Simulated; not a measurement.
Working through a short molecular-dynamics run of B2FH3O, SMILES OBBF

With the DFT code, driven from Python.

The cells in order, each with its output:

In [1]:
```python
from dataclasses import dataclass
import warnings

import dft as az
from ase import Atoms
import numpy as np
```

In [2]:
```python
@dataclass(frozen=True)
class Options:
    basis_set: str = "6-31G*"
    functional: str = "b3lyp"
    n_steps: int = 40
    temperature_k: int = 500
```

In [3]:
```python
opts = Options()
```

In [4]:
```python
warnings.simplefilter("ignore", az.DeckWarning)
```

In [5]:
```python
atoms = Atoms(["O", "B", "B", "F", "H", "H", "H"], positions=[
    (-0.7555, 1.116, -0.8477),
    (-0.0206, 0.605, 0.2385),
    (0.6042, -0.9087, 0.1011),
    (0.4952, -1.6858, -1.0809),
    (-1.735, 0.8884, -0.6767),
    (0.1673, 1.2652, 1.2127),
    (1.3055, -1.3481, 1.0074),
])
mol = az.Crystal.molecule_from_ase(atoms)
```

In [6]:
```python
job = mol.calculation().basis(gaussian=opts.basis_set).functional(opts.functional)
symbols = [site.symbol for site in mol.cartesian_sites]
start = np.array([site.position_ang for site in mol.cartesian_sites], dtype=float)
summary = job.relax(force_tolerance=0.02).run().report
end = np.array(summary["positions_ang"])
minimum = az.Crystal.molecule()
for symbol, place in zip(symbols, end):
    minimum = minimum.atom(symbol, place.tolist())
```

In [7]:
```python
# dynamics from the relaxed geometry
job = (
    minimum.calculation()
    .basis(gaussian=opts.basis_set)
    .functional(opts.functional)
    .md("nve", timestep=1.0, steps=opts.n_steps, temperature=opts.temperature_k, initial_velocities="maxwell_boltzmann", seed=39)
)
frames = []
done = job.session().plan().execute(on_event=lambda e: frames.append(e["data"]) if e["event"] == "md_step" else None)
print("t (fs)   E_pot (eV)      E_kin (eV)   T (K)   d(0-1) (A)")
for f in frames[::1]:
    xyz = np.array(f["positions_ang"])
    print(f"{f['time_fs']:6.2f} {f['lagrangian_ev']:14.5f} {f['e_kin_ev']:10.5f} {f['temperature_k']:8.1f} {np.linalg.norm(xyz[0] - xyz[1]):9.4f}")
kept = np.array([f["conserved_ev"] for f in frames])
print(f"conserved energy moves by at most {1000 * np.ptp(kept):.3f} meV")
```
```text
t (fs)   E_pot (eV)      E_kin (eV)   T (K)   d(0-1) (A)
  0.00    -6167.07077    0.32315    500.0    1.3613
  1.00    -6167.05508    0.30806    476.7    1.3617
  2.00    -6167.01744    0.27156    420.2    1.3624
  3.00    -6166.97535    0.23000    355.9    1.3632
  4.00    -6166.93753    0.19206    297.2    1.3640
  5.00    -6166.90337    0.15817    244.7    1.3648
  6.00    -6166.87784    0.13366    206.8    1.3651
  7.00    -6166.87525    0.13120    203.0    1.3649
  8.00    -6166.89693    0.15165    234.6    1.3642
  9.00    -6166.92539    0.17937    277.5    1.3631
 10.00    -6166.94913    0.20332    314.6    1.3618
 11.00    -6166.96988    0.22411    346.8    1.3606
 12.00    -6166.98734    0.24091    372.7    1.3595
 13.00    -6166.99108    0.24399    377.5    1.3586
 14.00    -6166.97140    0.22483    347.9    1.3579
 15.00    -6166.93594    0.19069    295.0    1.3571
 16.00    -6166.90305    0.15804    244.5    1.3562
 17.00    -6166.87680    0.13124    203.1    1.3554
 18.00    -6166.85008    0.10472    162.0    1.3549
 19.00    -6166.82554    0.08090    125.2    1.3549
 20.00    -6166.81367    0.06925    107.2    1.3555
 21.00    -6166.81780    0.07282    112.7    1.3569
 22.00    -6166.82981    0.08427    130.4    1.3590
 23.00    -6166.84202    0.09679    149.8    1.3614
 24.00    -6166.85857    0.11362    175.8    1.3640
 25.00    -6166.88252    0.13661    211.4    1.3665
 26.00    -6166.90008    0.15323    237.1    1.3686
 27.00    -6166.89784    0.15134    234.2    1.3702
 28.00    -6166.88078    0.13513    209.1    1.3712
 29.00    -6166.86175    0.11635    180.0    1.3717
 30.00    -6166.84489    0.09909    153.3    1.3714
 31.00    -6166.82525    0.07949    123.0    1.3703
 32.00    -6166.80454    0.05983     92.6    1.3683
 33.00    -6166.79802    0.05383     83.3    1.3653
 34.00    -6166.81287    0.06779    104.9    1.3614
 35.00    -6166.83689    0.09119    141.1    1.3571
 36.00    -6166.86060    0.11516    178.2    1.3529
 37.00    -6166.88669    0.14132    218.7    1.3492
 38.00    -6166.91555    0.16946    262.2    1.3464
 39.00    -6166.93609    0.18914    292.6    1.3446
 40.00    -6166.93578    0.18909    292.6    1.3439
conserved energy moves by at most 3.571 meV
```

Caveats:
- Total energies depend on the basis set; only differences at equal settings carry meaning.
- The trajectory is only some femtoseconds long, so its temperature is not equilibrated; where the script doesn't relax first, it starts from a rough generated geometry.
- b3lyp holds the VWN-RPA fit, as in Gaussian; the form of ORCA and Turbomole is b3lyp5.
- The temperature counts the internal degrees of freedom alone.
- With hydrogen a step over 0.5 fs is long.
- The whole script took 2.1 min on 1 thread of Arm Neoverse V1 (shared host), peak memory 0.19 GiB.
